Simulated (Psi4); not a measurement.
# BH5Se (SMILES [BH3-][SeH2+]) at B3LYP/aug-cc-pVDZ

Aim: the vertical electron affinity of BH5Se at B3LYP/aug-cc-pVDZ, from 2 runs. 

The calculation is run with Psi4 1.11.

2 further runs of the same task are left out: 2 set aside as unsound or not needed.

## (1) Starting point

BH5Se: 7 atoms, total charge 0, spin state singlet. As SMILES, `[BH3-][SeH2+]`. The shape is that of a PBE0-D4/def2-TZVP optimisation.

Bond lengths: B1–Se2 2.124 Å, B1–H3 1.201 Å, B1–H4 1.207 Å, B1–H5 1.207 Å, Se2–H6 1.472 Å, Se2–H7 1.472 Å. Angles: B1–Se2–H6 102.0°, B1–Se2–H7 102.0°, Se2–B1–H3 105.8°, Se2–B1–H4 99.6°, Se2–B1–H5 99.6°, H6–Se2–H7 91.2°, H3–B1–H4 116.7°, H3–B1–H5 116.7°, H4–B1–H5 114.6°.

## (2) Energy and forces at B3LYP/aug-cc-pVDZ

Input file calc.inp:

```
memory 1600 mb

molecule {
  0 1
  B     -0.679900    -0.426500    -0.478400
  Se     0.992100     0.776300     0.041100
  H     -0.999200    -0.994400     0.530800
  H     -0.181600    -1.101500    -1.345700
  H     -1.429200     0.430800    -0.878100
  H      0.533300     1.417400     1.284200
  H      1.825700    -0.170000     0.800300
  units angstrom
  symmetry c1
  no_reorient
  no_com
}

set {
  basis                aug-cc-pVDZ
  reference            rks
  puream               true
  e_convergence        1e-09
  d_convergence        1e-08
  scf_type             pk
  dft_radial_points    99
  dft_spherical_points 590
}

result, w = gradient("b3lyp", return_wfn=True)
oeprop(w, "LOWDIN_CHARGES", "DIPOLE", "WIBERG_LOWDIN_INDICES")
```

Command:

```
psi4 -n 1 calc.inp calc.out
```

calc.out:

```text
[...]
  Running in c1 symmetry.
[...]
  Nuclear repulsion =   97.685308488083919
[...]
  Multiplicity = 1
[...]
  Nalpha       = 22
  Nbeta        = 22
[...]
    Number of basis functions: 104
[...]
   @RKS iter   1: -2428.91459415562713   -2.21314e+00   1.01578e-02 ADIIS/DIIS
[...]
   @RKS iter  11: -2429.39146635790803   -9.09495e-13   1.37747e-09 DIIS
[...]
    Orbital Energies [Eh]
    ---------------------
    Doubly Occupied:
       1A   -453.986580     2A    -58.173437     3A    -52.227170
       4A    -52.226374     5A    -52.224524     6A     -7.899451
       7A     -6.710529     8A     -5.843417     9A     -5.840560
      10A     -5.833402    11A     -2.193499    12A     -2.192401
      13A     -2.186479    14A     -2.184443    15A     -2.183286
      16A     -0.777566    17A     -0.505287    18A     -0.465000
      19A     -0.401448    20A     -0.316006    21A     -0.310343
      22A     -0.299074
[...]
  @RKS Final Energy: -2429.39146635790803
   => Energetics <=
    Nuclear Repulsion Energy =             97.6853084880839191
    One-Electron Energy =               -3571.5806635220660610
    Two-Electron Energy =                1119.3563512295113469
    DFT Exchange-Correlation Energy =     -74.8524625534375900
    Empirical Dispersion Energy =           0.0000000000000000
    VV10 Nonlocal Energy =                  0.0000000000000000
    Total Energy =                      -2429.3914663579080297
[...]
  -Total Gradient:
     Atom            X                  Y                   Z
    ------   -----------------  -----------------  -----------------
       1        0.004525479997     0.003210915603     0.001531208535
       2       -0.005085523598    -0.005412915253     0.004141784773
       3        0.000985174054     0.001394287846    -0.001935156407
       4       -0.000837976078     0.001642986844     0.001750051886
       5        0.001807354683    -0.001611204381     0.000756110844
       6        0.001398136467    -0.002186573449    -0.003904445018
       7       -0.002792567196     0.002962502861    -0.002339340478
[...]
 Multipole Moments:
 ------------------------------------------------------------------------------------
     Multipole            Electronic (a.u.)      Nuclear  (a.u.)        Total (a.u.)
 ------------------------------------------------------------------------------------
 L = 1.  Multiply by 2.5417464519 to convert [e a0] to [Debye]
 Dipole X            :        -55.7778463           56.8446626            1.0668163
 Dipole Y            :        -44.3995903           45.0586297            0.6590394
 Dipole Z            :          1.8267071           -1.1396938            0.6870133
 Magnitude           :                                                    1.4298311
[...]
```

It took 44 s on 1 thread of Intel Xeon 6975P-C (Granite Rapids), shared host; peak memory 0.88 GiB.

## (3) The doublet anion, same level

Input file input.in:

```
memory 1600 MB

molecule geom {
  -1 2
  B     -0.679900    -0.426500    -0.478400
  Se     0.992100     0.776300     0.041100
  H     -0.999200    -0.994400     0.530800
  H     -0.181600    -1.101500    -1.345700
  H     -1.429200     0.430800    -0.878100
  H      0.533300     1.417400     1.284200
  H      1.825700    -0.170000     0.800300
  units angstrom
  symmetry c1
}

set globals {
  reference uks
  puream true
  e_convergence 1e-09
  d_convergence 1e-08
  scf_type pk
  dft_radial_points 99
  dft_spherical_points 590
  maxiter 200
}

e, wfn = gradient('b3lyp/aug-cc-pVDZ', return_wfn=True)
```

Command:

```
psi4 -i input.in -o input.out -n 1
```

input.out:

```text
[...]
  Running in c1 symmetry.
[...]
  Nuclear repulsion =   97.685308488083905
[...]
  Multiplicity = 2
[...]
  Nalpha       = 23
  Nbeta        = 22
[...]
    Number of basis functions: 104
[...]
   @UKS iter   1: -2428.49079212497691   -1.78934e+00   1.18972e-02 DIIS/ADIIS
[...]
   @UKS iter  15: -2429.38663029059262   -1.36424e-11   9.55265e-09 DIIS
[...]
   @S^2 Observed:                7.503335346E-01
[...]
    Orbital Energies [Eh]
    ---------------------
    Alpha Occupied:
       1A   -453.817255     2A    -58.004834     3A    -52.058426
       4A    -52.057479     5A    -52.056016     6A     -7.731625
       7A     -6.571503     8A     -5.675484     9A     -5.671968
      10A     -5.666341    11A     -2.025078    12A     -2.024170
      13A     -2.019393    14A     -2.016822    15A     -2.015982
      16A     -0.614725    17A     -0.362076    18A     -0.300526
      19A     -0.246620    20A     -0.173780    21A     -0.173323
      22A     -0.151858    23A      0.050397
    Alpha Virtual:
      24A      0.097017    25A      0.103013    26A      0.111049
[...]
  @UKS Final Energy: -2429.38663029059262
   => Energetics <=
    Nuclear Repulsion Energy =             97.6853084880839049
    One-Electron Energy =               -3578.6667925483388899
    Two-Electron Energy =                1126.5399878644068394
    DFT Exchange-Correlation Energy =     -74.9451340947445743
    Empirical Dispersion Energy =           0.0000000000000000
    VV10 Nonlocal Energy =                  0.0000000000000000
    Total Energy =                      -2429.3866302905926204
[...]
 Multipole Moments:
 ------------------------------------------------------------------------------------
     Multipole            Electronic (a.u.)      Nuclear  (a.u.)        Total (a.u.)
 ------------------------------------------------------------------------------------
 L = 1.  Multiply by 2.5417464519 to convert [e a0] to [Debye]
 Dipole X            :          5.2939137           -5.1465687            0.1473451
 Dipole Y            :          4.7732281           -4.2615705            0.5116576
 Dipole Z            :         -1.5209320            0.2359708           -1.2849611
 Magnitude           :                                                    1.3909095
[...]
  -Total Gradient:
     Atom            X                  Y                   Z
    ------   -----------------  -----------------  -----------------
       1       -0.001007247383    -0.001075907784     0.000818505039
       2       -0.003315663153    -0.008114198800     0.017743145004
       3        0.002729736590     0.003062762390    -0.002748026151
       4        0.001153084188     0.003859029645     0.003329874885
       5        0.004796707189    -0.000622171011     0.001961516529
       6        0.007283932865    -0.010178376692    -0.014095903881
       7       -0.011641285304     0.013068826074    -0.007010950288
[...]
```

Wall time 56 s (1 thread of Intel Xeon 6975P-C (Granite Rapids), shared host); peak memory 0.89 GiB.

## (4) What came out

At B3LYP/aug-cc-pVDZ:

| quantity | value |
| --- | --- |
| singlet BH5Se: total energy | -2429.39147 Eh |
| singlet BH5Se: dipole moment | 3.63 D |
| singlet BH5Se: HOMO energy | -8.14 eV |
| singlet BH5Se: LUMO energy | -1.12 eV |
| singlet BH5Se: HOMO–LUMO gap | 7.02 eV |
| singlet BH5Se: largest force on an atom | 0.437 eV/Å |
| doublet anion: total energy | -2429.38663 Eh |
| doublet anion: HOMO energy (highest over α and β) | 1.37 eV |
| doublet anion: LUMO energy (lowest over α and β) | 2.42 eV |
| doublet anion: ⟨S²⟩ | 0.750 |
| doublet anion: largest force on an atom | 1.018 eV/Å |
| vertical electron affinity (to the doublet anion) | -0.132 eV |

What this shows: The anion lies 0.13 eV (12.7 kJ/mol) above the neutral: the electron isn't bound at this level, and such a value depends on the basis. The largest force (singlet BH5Se) is 0.44 eV/Å: the shape isn't a stationary point for this species at this level. The HOMO (doublet anion) lies at positive energy, 1.37 eV; only total energies tell whether the electron is bound.
